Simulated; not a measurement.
**YScAs2: how the settings move a single-point run**

Aim: see which settings change the result for YScAs2, by how much, and at what cost. The cell is built on a prototype (ordering on rocksalt) and needn't be the phase found in nature.

Method: reference: DFT, PBE, plane waves, PAW.

1 further run of the same task is left out (for a known fault of the program).

### Step 1. Starting point

It takes space group R-3m (No. 166, trigonal). The conventional cell has a = 4.001 Å, b = 4.001 Å, c = 19.545 Å, α = 90.00°, β = 90.00°, γ = 120.00°. Sc (site symmetry -3m) has 6 As at 2.77 Å as nearest neighbours. Y (site symmetry -3m) is surrounded by 6 As at 2.88 Å. As (site symmetry 3m) is surrounded by 3 Sc at 2.77 Å and 3 Y at 2.88 Å.

Structure file:

```cif
data_structure
_symmetry_space_group_name_H-M 'P 1'
_symmetry_Int_Tables_number 1
_cell_length_a 6.9124
_cell_length_b 6.9124
_cell_length_c 6.9124
_cell_angle_alpha 33.643
_cell_angle_beta 33.643
_cell_angle_gamma 33.643
_cell_volume 90.31
loop_
_atom_site_label
_atom_site_type_symbol
_atom_site_fract_x
_atom_site_fract_y
_atom_site_fract_z
_atom_site_occupancy
Sc1 Sc 0.00000 0.00000 0.00000 1
Y1 Y 0.50000 0.50000 0.50000 1
As1 As 0.25503 0.25503 0.25503 1
As2 As 0.74497 0.74497 0.74497 1
```

### Step 2. Baseline

Input file input.yaml:

```yaml
crystal:
  lattice:
    - [2.0004088394, 1.1549365819, 6.5150607691]
    - [-2.0004088394, 1.1549365819, 6.5150607691]
    - [0.0, -2.3098731639, 6.5150607691]
  atoms:
    - { symbol: Sc, position: [1.0, 0.0, 0.0] }
    - { symbol: "Y", position: [0.5, 0.5, 0.5] }
    - { symbol: As, position: [0.2550272552, 0.2550272552, 0.2550272552] }
    - { symbol: As, position: [0.7449727448, 0.7449727448, 0.7449727448] }
kpoints:
  mp_grid: { grid: [6, 6, 6] }
hamiltonian:
  xc: pbe
scf:
  occupations: { method: fermi_dirac, width: 0.02 }
  n_extra_bands: 5
output:
  forces: true
  stress: true
  eigenvalues: true
```

Command:

```sh
$ dft run input.yaml --threads 4 --pin off --max-ram 3686MiB --backend cpu --events-out ev --progress --plain --runs-dir out
```

Log (excerpt; [...] marks lines left out):

```text
Warning: RAYON_NUM_THREADS=4 ignored (pool sized by the plan → 4); use --threads N
[...]
scf.n_extra_bands = 5 over 26 filled bands (N_el = 52.0): the run solves 31 bands
[...]
Pseudopotentials: kind: paw
Pseudopotential: Sc, paw, valence charge 11, recommended cutoff 420 eV (normal), Sc.paw
Pseudopotential: Y, paw, valence charge 11, recommended cutoff 420 eV (normal), Y.paw
Pseudopotential: As, paw, valence charge 15, recommended cutoff 420 eV (normal), As.paw
Functional definition: PBE
[...]
Crystal: 4 atoms, lattice volume = 90.312 Å³
Basis set: ecut = 420 eV, 1779 PW (Γ), FFT grids on a1−a3, a2−a3, a3, exchange–correlation on 54×54×96 points (8 copies of the dense FFT grid, shifted against one another)
Bands: 31, of which v1, the nominal top of the filled ones, is band 26 counted from 1 (25 counted from 0)
Symmetry: 12 space group operations
Space group: R-3m (ITA 166), of the structure as read, at distance tolerance 4.5e-5 Å
k-points: 32 of 216
[...]
SCF iter   1: F=—  HF=-15702.592939 eV  |F-HF|=—  |Δ(HF+E_count)|=         —  Δρ=9.65e-4  dr2=2.93e-3  ethr=1.77e-3  ⟨swp⟩=6.2  Hψ=3709  notcnv=0
[...]
SCF iter   6: F=-15702.593262 eV  HF=-15702.593262 eV  |F-HF|=4.44e-8  |Δ(HF+E_count)|=   7.33e-8  Δρ=3.59e-6  dr2=1.77e-8  ethr=1.92e-10  ⟨swp⟩=7.0  Hψ=3747  notcnv=0
[...]
SCF converged after 6 iterations
Free energy (F): -15702.593262 eV
[...]
E sigma→0 (E₀):  -15702.592856 eV
Entropy (-TS):   -0.000813 eV (-0.203 meV/atom)
Fermi energy:    10.613567 eV
[...]
--- Forces (eV/Å), atoms counted from 1 ---
  atom   1  Sc     0.00000000    -0.00000000     0.00000000
  atom   2  Y      0.00000000     0.00000000     0.00000000
  atom   3  As     0.00000000    -0.00000000     0.02510586
  atom   4  As     0.00000000     0.00000000    -0.02510586
[...]
--- Stress (GPa, compression-positive) ---
        0.216411       0.000000       0.000000
        0.000000       0.216411       0.000000
        0.000000       0.000000       0.088492
  P = ⅓ Tr σ = 0.1738 GPa (1.738 kbar)
--- Band table (eV; the first three rows and the last of 32) ---
[...]
```

It took 1.5 s on 4 threads of Arm Neoverse V1, shared host; peak memory 0.45 GiB.

### Step 3. The same system, input altered

input.yaml: that of step 2 with these lines changed.

```diff
@@ -17,2 +17,4 @@
   n_extra_bands: 5
+  convergence: { dr2_threshold: 0.0001 }
+  max_iter: 73
 output:
```

Command:

```sh
$ dft run input.yaml --threads 4 --pin off --max-ram 3686MiB --backend cpu --events-out ev --progress --plain --runs-dir out
```

Log (excerpt; [...] marks lines left out):

```text
Warning: scf.convergence.dr2_threshold = 1e-4 eV is looser than this run's default, which is 1e-7 eV or tighter. The error in the forces grows as the threshold's square root, so leave the key out unless less accurate forces are enough
Warning: output.stress: scf.convergence.dr2_threshold = 1e-4 eV is looser than the 4e-10 eV advised for a printed stress (1e-10 eV for each atom of the cell: 4). What an SCF threshold leaves in a stress goes as its square root, and in the free energy as the threshold itself, and one [...]
Warning: RAYON_NUM_THREADS=4 ignored (pool sized by the plan → 4); use --threads N
[...]
scf.n_extra_bands = 5 over 26 filled bands (N_el = 52.0): the run solves 31 bands
[...]
[... 5 set-up lines as earlier in the session ...]
[...]
Crystal: 4 atoms, lattice volume = 90.312 Å³
[...]
Bands: 31, of which v1, the nominal top of the filled ones, is band 26 counted from 1 (25 counted from 0)
[... 2 set-up lines as earlier in the session ...]
k-points: 32 of 216
[...]
SCF iter   1: F=—  HF=-15702.592939 eV  |F-HF|=—  |Δ(HF+E_count)|=         —  Δρ=9.65e-4  dr2=2.93e-3  ethr=1.77e-3  ⟨swp⟩=6.2  Hψ=3709  notcnv=0
[...]
SCF iter   6: F=-15702.593262 eV  HF=-15702.593262 eV  |F-HF|=4.41e-8  |Δ(HF+E_count)|=   7.34e-8  Δρ=3.58e-6  dr2=1.76e-8  ethr=2.00e-10  ⟨swp⟩=3.9  Hψ=3209  notcnv=0
[...]
SCF converged after 6 iterations
Free energy (F): -15702.593262 eV
[...]
E sigma→0 (E₀):  -15702.592856 eV
Entropy (-TS):   -0.000813 eV (-0.203 meV/atom)
Fermi energy:    10.613567 eV
[...]
--- Forces (eV/Å), atoms counted from 1 ---
  atom   1  Sc     0.00000000    -0.00000000    -0.00000000
  atom   2  Y      0.00000000     0.00000000     0.00000000
  atom   3  As     0.00000000    -0.00000000     0.02510657
  atom   4  As     0.00000000     0.00000000    -0.02510657
[...]
--- Stress (GPa, compression-positive) ---
        0.216392       0.000000       0.000000
        0.000000       0.216392       0.000000
        0.000000       0.000000       0.088498
  P = ⅓ Tr σ = 0.1738 GPa (1.738 kbar)
--- Band table (eV; the first three rows and the last of 32) ---
[...]
```

It took 1.6 s on 4 threads of Arm Neoverse V1, shared host; peak memory 0.45 GiB.

### Step 4. Can this result be trusted?

The program finished normally, with warnings (force scf threshold loose, stress scf threshold loose). Its log warns: «scf.convergence.dr2_threshold = 1e-4 eV is looser than this run's default, which is 1e-7 eV or tighter. The error in the forces grows as the threshold's square root ...»

The threshold asked is loose, but the program put off the close and ended at dr2 = 1.8e-8, so little accuracy was lost here.

The way back: delete scf.convergence.dr2_threshold (the default then holds).

Energy and cycle count are those of the reference, so the change (convergence setting) left the result and the number of cycles as they were.

### Step 5. Changed: ecutwfc 300

input.yaml: that of step 2 with these lines changed.

```diff
@@ -21 +21,3 @@
   eigenvalues: true
+basis:
+  ecutwfc: 300
```

Command:

```sh
$ dft run input.yaml --threads 4 --pin off --max-ram 3686MiB --backend cpu --events-out ev --progress --plain --runs-dir out
```

Log (excerpt; [...] marks lines left out):

```text
Warning: basis.ecutwfc = 300 eV is below the records' recommended 420 eV, and the density's cutoff is lower with it unless basis.ecutrho_ratio is high enough to keep the records' density cutoff: compare with a run at a higher cutoff
Warning: RAYON_NUM_THREADS=4 ignored (pool sized by the plan → 4); use --threads N
[...]
scf.n_extra_bands = 5 over 26 filled bands (N_el = 52.0): the run solves 31 bands
[...]
[... 5 set-up lines as earlier in the session ...]
[...]
Crystal: 4 atoms, lattice volume = 90.312 Å³
Basis set: ecut = 300 eV, 1075 PW (Γ), FFT grids on a1−a3, a2−a3, a3, exchange–correlation on 48×48×80 points (8 copies of the dense FFT grid, shifted against one another)
[...]
[... 2 set-up lines as earlier in the session ...]
k-points: 32 of 216
[...]
SCF iter   1: F=—  HF=-15702.450123 eV  |F-HF|=—  |Δ(HF+E_count)|=         —  Δρ=1.62e-3  dr2=2.96e-3  ethr=1.77e-3  ⟨swp⟩=6.0  Hψ=3480  notcnv=0
[...]
SCF iter   6: F=-15702.446686 eV  HF=-15702.446686 eV  |F-HF|=5.57e-8  |Δ(HF+E_count)|=   7.05e-8  Δρ=9.86e-6  dr2=5.84e-8  ethr=1.92e-10  ⟨swp⟩=4.8  Hψ=4045  notcnv=0
[...]
SCF converged after 6 iterations
Free energy (F): -15702.446686 eV
[...]
E sigma→0 (E₀):  -15702.446279 eV
Entropy (-TS):   -0.000813 eV (-0.203 meV/atom)
Fermi energy:    10.611609 eV
[...]
--- Forces (eV/Å), atoms counted from 1 ---
  atom   1  Sc     0.00000000     0.00000000     0.00000000
  atom   2  Y      0.00000000     0.00000000     0.00000000
  atom   3  As     0.00000000    -0.00000000     0.02521636
  atom   4  As     0.00000000     0.00000000    -0.02521636
[...]
--- Stress (GPa, compression-positive) ---
        0.219753       0.000000       0.000000
        0.000000       0.219753       0.000000
        0.000000       0.000000       0.085083
  P = ⅓ Tr σ = 0.1749 GPa (1.749 kbar)
--- Band table (eV; the first three rows and the last of 32) ---
[...]
```

Run time: 0.97 s. Hardware: 4 threads of Arm Neoverse V1, shared host; peak memory 0.41 GiB.

Changing the cutoff moves the energy by +36.6 meV/atom. The lower cutoff gives the higher energy: the smaller basis describes the state less well. The log warns that the cutoff is under what these potentials recommend, so the shift is basis error. Cost: 0.97 s against 1.5 s.

### Step 6. Changing settings: xc pbesol

input.yaml: that of step 2 with these lines changed.

```diff
@@ -13,3 +13,3 @@
 hamiltonian:
-  xc: pbe
+  xc: pbesol
 scf:
```

Command:

```sh
$ dft run input.yaml --threads 4 --pin off --max-ram 3686MiB --backend cpu --events-out ev --progress --plain --runs-dir out
```

Log (excerpt; [...] marks lines left out):

```text
Warning: RAYON_NUM_THREADS=4 ignored (pool sized by the plan → 4); use --threads N
[...]
scf.n_extra_bands = 5 over 26 filled bands (N_el = 52.0): the run solves 31 bands
[...]
[... 4 set-up lines as earlier in the session ...]
Functional definition: PBEsol
[...]
Crystal: 4 atoms, lattice volume = 90.312 Å³
Basis set: ecut = 420 eV, 1779 PW (Γ), FFT grids on a1−a3, a2−a3, a3, exchange–correlation on 54×54×96 points (8 copies of the dense FFT grid, shifted against one another)
Bands: 31, of which v1, the nominal top of the filled ones, is band 26 counted from 1 (25 counted from 0)
[... 1 set-up line as earlier in the session ...]
[...]
k-points: 32 of 216
[...]
SCF iter   1: F=—  HF=-15538.422928 eV  |F-HF|=—  |Δ(HF+E_count)|=         —  Δρ=2.15e-3  dr2=3.53e-3  ethr=1.77e-3  ⟨swp⟩=6.1  Hψ=3709  notcnv=0
[...]
SCF iter   7: F=-15538.421894 eV  HF=-15538.421894 eV  |F-HF|=5.49e-10  |Δ(HF+E_count)|=   3.20e-8  Δρ=2.47e-6  dr2=6.31e-9  ethr=1.92e-10  ⟨swp⟩=6.4  Hψ=3202  notcnv=0
[...]
SCF converged after 7 iterations
Free energy (F): -15538.421894 eV
[...]
E sigma→0 (E₀):  -15538.421577 eV
Entropy (-TS):   -0.000635 eV (-0.159 meV/atom)
Fermi energy:    10.454668 eV
[...]
--- Forces (eV/Å), atoms counted from 1 ---
  atom   1  Sc     0.00000000     0.00000000     0.00000000
  atom   2  Y      0.00000000     0.00000000     0.00000000
  atom   3  As     0.00000000    -0.00000000     0.02099095
  atom   4  As     0.00000000     0.00000000    -0.02099095
[...]
--- Stress (GPa, compression-positive) ---
       -2.996356       0.000000       0.000000
        0.000000      -2.996356       0.000000
        0.000000       0.000000      -3.226887
  P = ⅓ Tr σ = -3.0732 GPa (-30.732 kbar)
--- Band table (eV; the first three rows and the last of 32) ---
[...]
```

Run time: 1.6 s. Hardware: 4 threads of Arm Neoverse V1, shared host; peak memory 0.46 GiB.

Total energies don't compare across a change of functional; the pressure goes from 0.2 to -3.1 GPa. At this fixed cell a lower pressure means that this functional prefers a smaller volume than the reference.

### Step 7. Variant: ecutwfc 600

input.yaml: that of step 2 with these lines changed.

```diff
@@ -21 +21,3 @@
   eigenvalues: true
+basis:
+  ecutwfc: 600
```

Command:

```sh
$ dft run input.yaml --threads 4 --pin off --max-ram 3686MiB --backend cpu --events-out ev --progress --plain --runs-dir out
```

Log (excerpt; [...] marks lines left out):

```text
Warning: RAYON_NUM_THREADS=4 ignored (pool sized by the plan → 4); use --threads N
[...]
scf.n_extra_bands = 5 over 26 filled bands (N_el = 52.0): the run solves 31 bands
[...]
[... 5 set-up lines as earlier in the session ...]
[...]
Crystal: 4 atoms, lattice volume = 90.312 Å³
Basis set: ecut = 600 eV, 2961 PW (Γ), FFT grids on a1−a3, a2−a3, a3, exchange–correlation on 64×64×120 points (8 copies of the dense FFT grid, shifted against one another)
Bands: 31, of which v1, the nominal top of the filled ones, is band 26 counted from 1 (25 counted from 0)
[... 1 set-up line as earlier in the session ...]
[...]
k-points: 32 of 216
[...]
SCF iter   1: F=—  HF=-15702.595195 eV  |F-HF|=—  |Δ(HF+E_count)|=         —  Δρ=9.76e-4  dr2=2.94e-3  ethr=1.77e-3  ⟨swp⟩=6.3  Hψ=3731  notcnv=0
[...]
SCF iter   6: F=-15702.595262 eV  HF=-15702.595262 eV  |F-HF|=2.11e-8  |Δ(HF+E_count)|=   5.26e-8  Δρ=3.97e-6  dr2=1.57e-8  ethr=1.92e-10  ⟨swp⟩=7.3  Hψ=3596  notcnv=0
[...]
SCF converged after 6 iterations
Free energy (F): -15702.595262 eV
[...]
E sigma→0 (E₀):  -15702.594856 eV
Entropy (-TS):   -0.000813 eV (-0.203 meV/atom)
Fermi energy:    10.613373 eV
[...]
--- Forces (eV/Å), atoms counted from 1 ---
  atom   1  Sc     0.00000000     0.00000000     0.00000000
  atom   2  Y      0.00000000     0.00000000    -0.00000000
  atom   3  As     0.00000000    -0.00000000     0.02526715
  atom   4  As     0.00000000     0.00000000    -0.02526715
[...]
--- Stress (GPa, compression-positive) ---
        0.214736       0.000000       0.000000
        0.000000       0.214736       0.000000
        0.000000       0.000000       0.086706
  P = ⅓ Tr σ = 0.1721 GPa (1.721 kbar)
--- Band table (eV; the first three rows and the last of 32) ---
[...]
```

It took 2.3 s on 4 threads of Arm Neoverse V1, shared host; peak memory 0.54 GiB.

Changing the cutoff moves the energy by -0.5 meV/atom. More plane waves (600 against 420 eV) lower the energy, so the reference carries about that much basis error. Cost: 2.3 s against 1.5 s.

### Step 8. Changing settings: occupations.method methfessel_paxton, occupations.width 0.5

input.yaml: that of step 2 with these lines changed.

```diff
@@ -15,3 +15,3 @@
 scf:
-  occupations: { method: fermi_dirac, width: 0.02 }
+  occupations: { method: methfessel_paxton, width: 0.5 }
   n_extra_bands: 5
```

Command:

```sh
$ dft run input.yaml --threads 4 --pin off --max-ram 3686MiB --backend cpu --events-out ev --progress --plain --runs-dir out
```

Log (excerpt; [...] marks lines left out):

```text
Warning: RAYON_NUM_THREADS=4 ignored (pool sized by the plan → 4); use --threads N
[...]
scf.n_extra_bands = 5 over 26 filled bands (N_el = 52.0): the run solves 31 bands
[...]
[... 5 set-up lines as earlier in the session ...]
[...]
Crystal: 4 atoms, lattice volume = 90.312 Å³
Basis set: ecut = 420 eV, 1779 PW (Γ), FFT grids on a1−a3, a2−a3, a3, exchange–correlation on 54×54×96 points (8 copies of the dense FFT grid, shifted against one another)
Bands: 31, of which v1, the nominal top of the filled ones, is band 26 counted from 1 (25 counted from 0)
[... 1 set-up line as earlier in the session ...]
[...]
Free energy (F): -15702.587951 eV
[...]
E sigma→0 (E₀):  -15702.592905 eV
Entropy (-TS):   0.019814 eV (4.953 meV/atom)
Fermi energy:    10.654423 eV
Step filling:    the computed levels leave a gap of 0.0202 eV = 0.0 smearing widths at the electron count; against every level under it full and every level over it empty, smearing changes F+E_penalty+E_count by +4.733 meV and its σ→0 estimate by -0.220 meV
[...]
--- Forces (eV/Å), atoms counted from 1 ---
  atom   1  Sc    -0.00000000     0.00000000     0.00000000
  atom   2  Y      0.00000000     0.00000000     0.00000000
  atom   3  As     0.00000000    -0.00000000     0.02324215
  atom   4  As     0.00000000     0.00000000    -0.02324215
[...]
--- Stress (GPa, compression-positive) ---
        0.197810       0.000000       0.000000
        0.000000       0.197810       0.000000
        0.000000       0.000000       0.093148
  P = ⅓ Tr σ = 0.1629 GPa (1.629 kbar)
--- Band table (eV; the first three rows and the last of 32) ---
[...]
```

It took 1.5 s on 4 threads of Arm Neoverse V1, shared host; peak memory 0.45 GiB.

Changing the smearing leaves the energy as it was (0.0 meV/atom).

### Step 9. Changed: occupations.method cold, occupations.width 0.5

input.yaml: that of step 2 with these lines changed.

```diff
@@ -15,3 +15,3 @@
 scf:
-  occupations: { method: fermi_dirac, width: 0.02 }
+  occupations: { method: cold, width: 0.5 }
   n_extra_bands: 5
```

Command:

```sh
$ dft run input.yaml --threads 4 --pin off --max-ram 3686MiB --backend cpu --events-out ev --progress --plain --runs-dir out
```

Log (excerpt; [...] marks lines left out):

```text
Warning: RAYON_NUM_THREADS=4 ignored (pool sized by the plan → 4); use --threads N
[...]
scf.n_extra_bands = 5 over 26 filled bands (N_el = 52.0): the run solves 31 bands
[...]
[... 5 set-up lines as earlier in the session ...]
[...]
Crystal: 4 atoms, lattice volume = 90.312 Å³
Basis set: ecut = 420 eV, 1779 PW (Γ), FFT grids on a1−a3, a2−a3, a3, exchange–correlation on 54×54×96 points (8 copies of the dense FFT grid, shifted against one another)
Bands: 31, of which v1, the nominal top of the filled ones, is band 26 counted from 1 (25 counted from 0)
[... 1 set-up line as earlier in the session ...]
[...]
Free energy (F): -15702.573452 eV
[...]
E sigma→0 (E₀):  -15702.598229 eV
Entropy (-TS):   0.074332 eV (18.583 meV/atom)
Fermi energy:    10.585844 eV
Step filling:    the computed levels leave a gap of 0.0211 eV = 0.0 smearing widths at the electron count; against every level under it full and every level over it empty, smearing changes F+E_penalty+E_count by +19.256 meV and its σ→0 estimate by -5.521 meV
[...]
--- Forces (eV/Å), atoms counted from 1 ---
  atom   1  Sc     0.00000000     0.00000000     0.00000000
  atom   2  Y      0.00000000    -0.00000000     0.00000000
  atom   3  As     0.00000000    -0.00000000     0.02579663
  atom   4  As     0.00000000     0.00000000    -0.02579663
[...]
--- Stress (GPa, compression-positive) ---
        0.209474       0.000000       0.000000
        0.000000       0.209474       0.000000
        0.000000       0.000000       0.048665
  P = ⅓ Tr σ = 0.1559 GPa (1.559 kbar)
--- Band table (eV; the first three rows and the last of 32) ---
[...]
```

Run time: 1.5 s. Hardware: 4 threads of Arm Neoverse V1, shared host; peak memory 0.45 GiB.

Changing the smearing moves the energy by -1.3 meV/atom (σ→0 values). Cost: 7 SCF cycles against 6.

### Step 10. All runs together

| run | ending | energy change | pressure (GPa) | gap (eV) | force (eV/Å) | cycles | time |
| --- | --- | --- | --- | --- | --- | --- | --- |
| reference | converged | 0 | 0.2 | 0.00 | 0.03 | 6 | 1.5 s |
| 1: dr2_threshold 0.0001 | converged | 0.0 meV/atom | 0.2 | 0.00 | 0.03 | 6 | 1.6 s |
| 2: ecutwfc 300 | converged | +36.6 meV/atom | 0.2 | 0.00 | 0.03 | 6 | 0.97 s |
| 3: xc pbesol | converged | not comparable | -3.1 | 0.00 | 0.02 | 7 | 1.6 s |
| 4: ecutwfc 600 | converged | -0.5 meV/atom | 0.2 | 0.00 | 0.03 | 6 | 2.3 s |
| 5: occupations.method methfessel_paxton, occupations.width 0.5 | converged | 0.0 meV/atom (σ→0) | 0.2 | 0.00 | 0.02 | 6 | 1.5 s |
| 6: occupations.method cold, occupations.width 0.5 | converged | -1.3 meV/atom (σ→0) | 0.2 | 0.00 | 0.03 | 7 | 1.5 s |

Residual by cycle in the longest SCF loop of each run; runs are numbered as in the table. The quantity is the density residual dr2, in eV.

| cycle | reference | run 1 | run 2 | run 3 | run 4 | run 5 | run 6 |
| --- | --- | --- | --- | --- | --- | --- | --- |
| 1 | 0.00293 | 0.00293 | 0.00296 | 0.00353 | 0.00294 | 0.00265 | 0.00299 |
| 2 | 1.1e-4 | 1.1e-4 | 7.4e-4 | 0.00102 | 1.1e-4 | 5.4e-4 | 6.9e-4 |
| 3 | 3.0e-5 | 3.0e-5 | 1.5e-4 | 1.6e-4 | 3.1e-5 | 6.2e-5 | 6.9e-5 |
| 4 | 1.6e-6 | 1.6e-6 | 1.7e-5 | 5.6e-6 | 1.8e-6 | 3.8e-6 | 4.7e-6 |
| 5 | 1.0e-7 | 1.0e-7 | 9.4e-7 | 1.5e-6 | 1.2e-7 | 7.6e-7 | 8.7e-7 |
| 6 | 1.8e-8 | 1.8e-8 | 5.8e-8 | 1.2e-7 | 1.6e-8 | 9.6e-8 | 1.1e-7 |
| 7 | - | - | - | 6.3e-9 | - | - | 6.3e-9 |

**Reading.** Run 2 ran under the cutoff that the potentials recommend, as the log warns, so basis error is mixed into its values. Of the variants the dearest is «ecutwfc 600» (2.3 s), the cheapest «ecutwfc 300» (0.97 s), on a shared host.
